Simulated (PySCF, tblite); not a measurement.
# C5H13AlOSi: geometry, infrared bands and NMR shifts

Wanted: the infrared bands and NMR shifts of C5H13AlOSi (`CC[O][Al]1[CH2]C[SiH2][CH2]1`), by calculation.

The runs use tblite 0.8.0 and PySCF 2.14.0, with density-fitted response routines of our own; the level of theory stands in each step. All values are computed, except where a source is named. Atoms count from 0, in the outputs and in this text.

**1. The molecule as given**

21 atoms, charge 0, multiplicity 1; geometry from: force field or distance geometry start.

Bonds of the start (Å): C0–C1 1.55, C1–O2 1.38, O2–Al3 1.84, Al3–C4 2.00, C4–C5 1.51, C5–Si6 1.85, Si6–C7 1.86, C7–Al3 2.00, C0–H8 1.10, C0–H9 1.10, C0–H10 1.11, C1–H11 1.11, C1–H12 1.11, C4–H13 1.10, C4–H14 1.12, C5–H15 1.11, C5–H16 1.10, Si6–H17 1.46, Si6–H18 1.47, C7–H19 1.12, C7–H20 1.10.

**2. Geometry optimisation with GFN2-xTB**

The job: settings as JSON, then the geometry in Å.

```
{"job": {"kind": "relax", "xc": "GFN2-xTB", "basis": "xTB"}, "charge": 0, "multiplicity": 1}
C      3.820900     0.070400    -0.355100
C      2.293400    -0.014800    -0.592400
O      1.739800     0.867200     0.311700
Al    -0.092300     0.956300     0.223500
C     -1.432700     0.826200     1.703300
C     -2.257600    -0.380500     1.323100
Si    -2.667200    -0.277900    -0.476300
C     -1.199200     0.438100    -1.361000
H      4.089400     1.134800    -0.460100
H      4.340800    -0.487600    -1.152000
H      3.990500    -0.333200     0.660000
H      2.119700     0.263500    -1.649100
H      1.939900    -1.054500    -0.467600
H     -0.955900     0.742600     2.689700
H     -2.093000     1.730700     1.615100
H     -1.665600    -1.281600     1.573100
H     -3.153000    -0.402500     1.966400
H     -3.851800     0.563900    -0.659700
H     -2.866400    -1.642900    -0.978200
H     -1.470100     1.352000    -1.954900
H     -0.638600    -0.289000    -1.959700
```

Started as:

```sh
> OMP_NUM_THREADS=1 python probes_run.py task.json out
```

The driver reads the jobs from task.json and runs them one after another.

The log of the run:

```text
step      E/eV     max force
  0    -657.92344    3.338
  1    -658.25165    1.928
  2    -658.39563    0.938
  3    -658.44053    0.709
  4    -658.49697    0.459
  5    -658.51093    0.403
  6    -658.54385    0.261
  7    -658.55293    0.249
  8    -658.56633    0.250
  9    -658.57507    0.239
 10    -658.58412    0.181
 11    -658.59097    0.177
 12    -658.59819    0.189
 13    -658.60651    0.212
 14    -658.61628    0.300
 15    -658.62668    0.280
 16    -658.63723    0.228
 17    -658.64738    0.248
 18    -658.65842    0.284
 19    -658.67103    0.273
 20    -658.68287    0.330
 21    -658.69298    0.313
 22    -658.70225    0.208
 23    -658.71052    0.228
 24    -658.71830    0.203
 25    -658.72623    0.254
 26    -658.73392    0.246
 27    -658.74324    0.267
 28    -658.75804    0.341
 29    -658.77972    0.344
 30    -658.80538    0.431
 31    -658.82878    0.444
 32    -658.84932    0.339
 33    -658.84407    0.520
 34    -658.87883    0.553
 35    -658.89190    0.361
 36    -658.91932    0.284
 37    -658.93108    0.334
 38    -658.94523    0.291
 39    -658.95546    0.238
 40    -658.96523    0.292
 41    -658.97451    0.267
 42    -658.98766    0.234
 43    -658.99743    0.212
 44    -659.00753    0.196
 45    -659.01687    0.209
 46    -659.02505    0.170
 47    -659.03194    0.170
 48    -659.03690    0.175
 49    -659.04013    0.165
 50    -659.04368    0.151
 51    -659.04708    0.121
 52    -659.05131    0.130
 53    -659.05351    0.136
 54    -659.05604    0.136
 55    -659.05810    0.142
 56    -659.06091    0.106
 57    -659.06379    0.142
 58    -659.06666    0.154
 59    -659.06936    0.125
 60    -659.07213    0.131
 61    -659.07461    0.116
 62    -659.07658    0.097
 63    -659.07834    0.087
 64    -659.08012    0.094
 65    -659.08195    0.117
 66    -659.08356    0.115
 67    -659.08496    0.129
 68    -659.08614    0.088
 69    -659.08735    0.085
 70    -659.08855    0.090
 71    -659.08999    0.088
 72    -659.09158    0.080
 73    -659.09311    0.090
 74    -659.09446    0.092
 75    -659.09591    0.088
 76    -659.09775    0.098
 77    -659.09983    0.099
 78    -659.10156    0.082
 79    -659.10268    0.069
 80    -659.10348    0.096
 81    -659.10423    0.066
 82    -659.10519    0.055
 83    -659.10595    0.059
 84    -659.10687    0.066
 85    -659.10783    0.064
 86    -659.10890    0.064
 87    -659.11009    0.103
 88    -659.11155    0.082
 89    -659.11351    0.092
 90    -659.11561    0.097
 91    -659.11780    0.097
 92    -659.12019    0.116
 93    -659.12291    0.149
 94    -659.12551    0.117
 95    -659.12822    0.091
 96    -659.12982    0.105
 97    -659.13211    0.136
 98    -659.13510    0.151
 99    -659.13917    0.135
100    -659.14206    0.100
101    -659.14359    0.130
102    -659.14563    0.105
103    -659.14838    0.090
104    -659.15226    0.096
105    -659.15610    0.142
106    -659.15886    0.155
107    -659.16272    0.139
108    -659.16567    0.109
109    -659.16723    0.119
110    -659.16968    0.136
111    -659.17103    0.086
112    -659.17223    0.074
113    -659.17304    0.072
114    -659.17401    0.097
115    -659.17518    0.101
116    -659.17660    0.081
117    -659.17799    0.081
118    -659.17919    0.096
119    -659.18027    0.085
120    -659.18138    0.071
121    -659.18254    0.065
122    -659.18345    0.074
123    -659.18425    0.097
124    -659.18548    0.098
125    -659.18678    0.114
126    -659.18801    0.083
127    -659.18905    0.070
128    -659.18997    0.075
129    -659.19077    0.069
130    -659.19151    0.067
131    -659.19213    0.052
132    -659.19260    0.046
133    -659.19287    0.031
134    -659.19312    0.029
135    -659.19335    0.032
136    -659.19357    0.033
137    -659.19376    0.026
138    -659.19393    0.026
139    -659.19410    0.024
140    -659.19427    0.027
141    -659.19442    0.027
142    -659.19455    0.026
143    -659.19466    0.020
144    -659.19476    0.021
145    -659.19486    0.031
146    -659.19499    0.041
147    -659.19517    0.045
148    -659.19540    0.039
149    -659.19562    0.028
150    -659.19578    0.022
151    -659.19586    0.019
152    -659.19591    0.015
153    -659.19595    0.014
154    -659.19598    0.013
155    -659.19601    0.012
156    -659.19603    0.010
157    -659.19606    0.010
```

Relaxation path: (not every step is listed)

```tsv
step	energy from step 0 (eV)	largest force (eV/Å)
0	0.0000	3.3384
1	-0.3282	1.9284
2	-0.4722	0.9380
3	-0.5171	0.7089
4	-0.5735	0.4590
5	-0.5875	0.4028
6	-0.6204	0.2605
7	-0.6295	0.2493
8	-0.6429	0.2499
22	-0.7788	0.2081
36	-0.9959	0.2840
50	-1.1202	0.1511
64	-1.1567	0.0945
78	-1.1781	0.0824
92	-1.1967	0.1161
106	-1.2354	0.1554
120	-1.2579	0.0709
134	-1.2697	0.0293
148	-1.2720	0.0388
152	-1.2725	0.0154
153	-1.2725	0.0141
154	-1.2725	0.0131
155	-1.2726	0.0119
156	-1.2726	0.0103
157	-1.2726	0.0095
```

Distances of close pairs at the start and the end, largest changes first:

```tsv
bond	before (Å)	after (Å)	change (Å)
O2–Al3	1.836	1.648	-0.189
C5–Si6	1.848	1.908	+0.060
Si6–C7	1.858	1.903	+0.045
C7–H19	1.123	1.090	-0.033
C4–H14	1.123	1.098	-0.025
C4–C5	1.510	1.535	+0.025
C0–C1	1.548	1.523	-0.025
C0–H10	1.105	1.088	-0.018
```

The end geometry stands in the next job.

**3. Infrared spectrum with GFN2-xTB**

The job: settings as JSON, then the geometry in Å.

```
{"job": {"kind": "ir", "xc": "GFN2-xTB", "basis": "xTB"}, "charge": 0, "multiplicity": 1}
C      3.619447     0.640858     0.160252
C      2.879641    -0.132572    -0.923838
O      1.498939    -0.088958    -0.721703
Al    -0.104909     0.007478    -0.357412
C     -0.865330     0.221315     1.499345
C     -2.320305    -0.249153     1.363155
Si    -3.049589     0.292742    -0.315194
C     -1.687073    -0.093241    -1.585709
H      3.312809     1.684357     0.143812
H      4.692569     0.578899    -0.002377
H      3.378578     0.225528     1.136125
H      3.107453     0.294768    -1.908139
H      3.203411    -1.180716    -0.918299
H     -0.357022    -0.313662     2.309495
H     -0.864521     1.276187     1.805648
H     -2.345017    -1.340322     1.406362
H     -2.929951     0.108169     2.196054
H     -3.328017     1.738508    -0.280711
H     -4.313452    -0.419190    -0.568816
H     -1.698671     0.613225    -2.416115
H     -1.837913    -1.083106    -2.022406
```

The log of the run:

```text
mode    cm-1     km/mol
  1      11.4      0.04
  2      52.3      0.14
  3      70.1      0.10
  4     117.1      1.15
  5     139.2      1.47
  6     159.8      7.77
  7     204.0      1.69
  8     223.1      4.55
  9     260.0      5.24
 10     309.0      5.94
 11     413.8      3.49
 12     435.8     14.15
 13     481.2     28.79
 14     516.4     17.42
 15     557.8     37.09
 16     591.4     90.90
 17     619.4     48.35
 18     679.5     62.17
 19     692.2    116.42
 20     715.8    110.52
 21     740.6     55.55
 22     770.6    172.00
 23     801.4    236.05
 24     833.3      3.75
 25     879.9     26.03
 26     956.2     98.68
 27     992.8     25.35
 28    1028.2     24.25
 29    1032.5      3.27
 30    1084.6      6.12
 31    1091.6      7.05
 32    1150.8      5.67
 33    1218.2    371.19
 34    1234.6     27.16
 35    1259.0      0.14
 36    1270.0      4.85
 37    1338.0      1.87
 38    1397.9      5.41
 39    1422.7      0.91
 40    1467.3      1.13
 41    1476.1      3.44
 42    1483.3      0.48
 43    1487.9      0.72
 44    1494.1      1.70
 45    2174.3    512.93
 46    2185.0    282.41
 47    2876.1     30.73
 48    2894.2     52.90
 49    2910.5     51.23
 50    2915.3     66.14
 51    2934.8     13.47
 52    2943.6     89.96
 53    2959.2     12.61
 54    2964.0     63.44
 55    3034.4     30.15
 56    3035.9     24.78
 57    3040.5     45.02
```

Which atoms move in the most intense modes:

```tsv
cm⁻¹	km/mol	atoms
692	116.4	C7 25 %, H18 19 %, H17 14 %, Si6 10 %
716	110.5	Al3 45 %, C1 20 %
771	172.0	H17 44 %, H18 41 %
801	236.1	Si6 20 %, H16 19 %, C5 17 %, H15 12 %
956	98.7	H20 40 %, H19 31 %, C7 24 %
1218	371.2	O2 52 %, C1 35 %
2174	512.9	H17 61 %, H18 35 %
2185	282.4	H18 62 %, H17 36 %
```

**4. Shielding tensors: PBE0/pcSseg-1**

Settings changed since step 3:

```diff
@@ -1,2 +1,2 @@
-{"job": {"kind": "ir", "xc": "GFN2-xTB", "basis": "xTB"}, "charge": 0, "multiplicity": 1}
+{"job": {"kind": "nmr", "xc": "PBE0", "basis": "pcSseg-1"}, "charge": 0, "multiplicity": 1}
 C      3.619447     0.640858     0.160252
```

Level: GIAO PBE0/pcSseg-1 NMR shielding, non-relativistic, gas phase.

The log of the run:

```text
coarse grid: 17824 points
cycle   1  E = -804.7290117703  dE =  6.217e-01  |g| = 8.776e-01  |ddm| = 4.020e+00
cycle   2  E = -804.4981067129  dE =  2.309e-01  |g| = 1.384e+00  |ddm| = 1.706e+00
cycle   3  E = -804.8830985268  dE = -3.850e-01  |g| = 1.927e-01  |ddm| = 1.168e+00
cycle   4  E = -804.8902951533  dE = -7.197e-03  |g| = 5.538e-02  |ddm| = 1.782e-01
cycle   5  E = -804.8910419264  dE = -7.468e-04  |g| = 9.715e-03  |ddm| = 5.389e-02
cycle   6  E = -804.8910633975  dE = -2.147e-05  |g| = 3.361e-03  |ddm| = 1.270e-02
cycle   7  E = -804.8910661407  dE = -2.743e-06  |g| = 4.923e-04  |ddm| = 2.733e-03
final grid: 160904 points
cycle   8  E = -804.9489998111  dE = -2.523e-05  |g| = 1.256e-02  |ddm| = 2.355e-02
cycle   9  E = -804.9489617549  dE =  3.806e-05  |g| = 1.878e-02  |ddm| = 2.110e-02
cycle  10  E = -804.9490326625  dE = -7.091e-05  |g| = 1.887e-03  |ddm| = 1.283e-02
cycle  11  E = -804.9490334082  dE = -7.457e-07  |g| = 2.045e-04  |ddm| = 1.504e-03
cycle  12  E = -804.9490334161  dE = -7.879e-09  |g| = 6.767e-05  |ddm| = 2.439e-04
cycle  13  E = -804.9490334170  dE = -9.488e-10  |g| = 2.613e-05  |ddm| = 7.131e-05
converged SCF energy = -804.9490334170

GIAO shielding tensors (ppm)
atom      isotropic    diamagn.    paramagn.     s11        s22        s33       span
  0 C      163.541     248.496     -84.955    143.326    162.501    184.795     41.469
  1 C      120.922     238.011    -117.089     90.801    104.985    166.980     76.179
  2 O      248.207     406.117    -157.910    208.878    242.910    292.833     83.954
  3 Al     387.161     799.343    -412.182    340.636    352.414    468.434    127.797
  4 C      182.809     253.887     -71.078    172.962    184.073    191.393     18.431
  5 C      179.409     250.699     -71.290    169.877    180.976    187.374     17.498
  6 Si     391.183     879.190    -488.007    353.994    389.121    430.433     76.439
  7 C      206.575     256.859     -50.284    188.058    209.974    221.692     33.634
  8 H       30.276      30.631      -0.355     27.174     29.037     34.616      7.442
  9 H       30.615      26.180       4.435     26.729     27.360     37.756     11.027
 10 H       30.158      31.167      -1.009     26.693     29.410     34.372      7.679
 11 H       27.120      28.175      -1.055     21.575     27.116     32.667     11.092
 12 H       27.180      28.733      -1.553     21.730     26.992     32.818     11.088
 13 H       31.019      33.350      -2.332     25.486     29.321     38.250     12.764
 14 H       31.614      33.473      -1.859     26.685     29.618     38.537     11.852
 15 H       31.401      31.079       0.322     26.504     29.267     38.433     11.928
 16 H       30.365      28.685       1.680     24.792     28.139     38.164     13.372
 17 H       27.783      29.088      -1.306     24.159     25.629     33.560      9.401
 18 H       27.263      28.135      -0.872     23.583     24.919     33.286      9.703
 19 H       32.354      31.284       1.069     27.167     28.466     41.427     14.260
 20 H       32.497      31.439       1.058     27.256     28.635     41.599     14.343
```

It took 2.3 min on 1 thread of Intel Xeon at 2.50GHz, shared host; peak memory 0.88 GiB.

Shifts follow as δ = σ(reference) − σ, with reference shieldings (ppm) from runs at the same level and on the same kind of geometry: 1H TMS 31.72, 13C TMS 186.9, 29Si TMS 349.2, 17O H2O 336.1, 27Al AlH4- 490.0. The references are single molecules in the gas phase, so shifts against H2O, NH3, PH3, H3PO4 or CFCl3 are not on the usual liquid scales and can be off by tens of ppm. Shifts against hydride references such as AlH4− lie on their own scale. Atoms listed in one row are averaged.

```tsv
atoms	environment	σ (ppm)	δ (ppm)
C1	sp3 CH2 bonded to O	120.9	66.0
C0	methyl carbon	163.5	23.4
C5	sp3 CH2 bonded to Si	179.4	7.5
C4	sp3 CH2 bonded to Al	182.8	4.1
C7	sp3 CH2 bonded to Al and Si	206.6	-19.6
H11, H12	hydrogen on an sp3 CH2 bonded to O	27.15	4.57
H17, H18	hydrogen on a silicon bonded to 2 C, in a 5-membered ring	27.52	4.19
H8, H9, H10	hydrogen on a methyl carbon	30.35	1.37
H15, H16	hydrogen on an sp3 CH2 bonded to Si	30.88	0.83
H13, H14	hydrogen on an sp3 CH2 bonded to Al	31.32	0.40
H19, H20	hydrogen on an sp3 CH2 bonded to Al and Si	32.43	-0.71
O2	oxygen bonded to C, Al	248.2	87.9
Al3	aluminium bonded to 2 C, O, in a 5-membered ring	387.2	102.8
Si6	silicon bonded to 2 C, 2 H, in a 5-membered ring	391.2	-42.0
```

Charges from the same density, by scheme (e):

```tsv
atoms	Mulliken	IAO	Hirshfeld	ESP fit
C0	-0.31	-0.43	-0.12	-0.29
C1	0.10	-0.02	0.01	0.42
O2	-0.77	-0.64	-0.30	-0.73
Al3	1.14	1.08	0.58	0.99
C4	-0.61	-0.62	-0.22	-0.40
C5	-0.52	-0.53	-0.17	-0.11
Si6	0.63	0.74	0.31	0.57
C7	-0.91	-0.90	-0.31	-0.78
```

Mayer bond orders: C0–C1 1.06, C1–O2 0.87, O2–Al3 0.96, Al3–C4 0.84, C4–C5 1.00, C5–Si6 0.92, Si6–C7 0.94, C7–Al3 0.82.

Ring of atoms Al3, C4, C5, Si6, C7: NICS(0) -3.3, NICS(1) -2.8, NICS(1)zz -0.4 ppm (means of both faces).

**5. Results**

| quantity | value |
| --- | --- |
| strongest single infrared mode (GFN2-xTB) | 2174 cm⁻¹, 513 km/mol |
| zero-point energy (GFN2-xTB) | 103.0 kcal/mol |
| 13C shifts against TMS (PBE0/pcSseg-1) | 66.0, 23.4, 7.5, 4.1, -19.6 ppm |
| 1H shifts against TMS (PBE0/pcSseg-1, means over atoms taken as alike) | 4.57, 4.19, 1.37, 0.83, 0.40, -0.71 ppm |
| 17O shifts against H2O (PBE0/pcSseg-1) | 87.9 ppm |
| 27Al shifts against AlH4- (PBE0/pcSseg-1) | 102.8 ppm |
| 29Si shifts against TMS (PBE0/pcSseg-1) | -42.0 ppm |

What this shows: Over 157 steps the energy fell by 1.273 eV; of the close pairs, O2–Al3 changed most, 1.836 to 1.648 Å. All 57 modes are real, so the xTB geometry is a minimum. The strongest single mode, at 2174 cm⁻¹, moves mainly H17 and H18. Unscaled tight-binding wavenumbers are off by several per cent, some by more. Its intensities can rank the bands wrongly. C1 (sp3 CH2 bonded to O) lies farthest downfield among carbon, at 66.0 ppm; pulled downfield by the heteroatom. H11, H12 (mean) (hydrogen on an sp3 CH2 bonded to O) lies farthest downfield among hydrogen, at 4.57 ppm; its carbon carries O, hence the downfield position. At PBE0/pcSseg-1: The widest tensor belongs to Al3: span 128 ppm, with a paramagnetic part of -412 ppm.
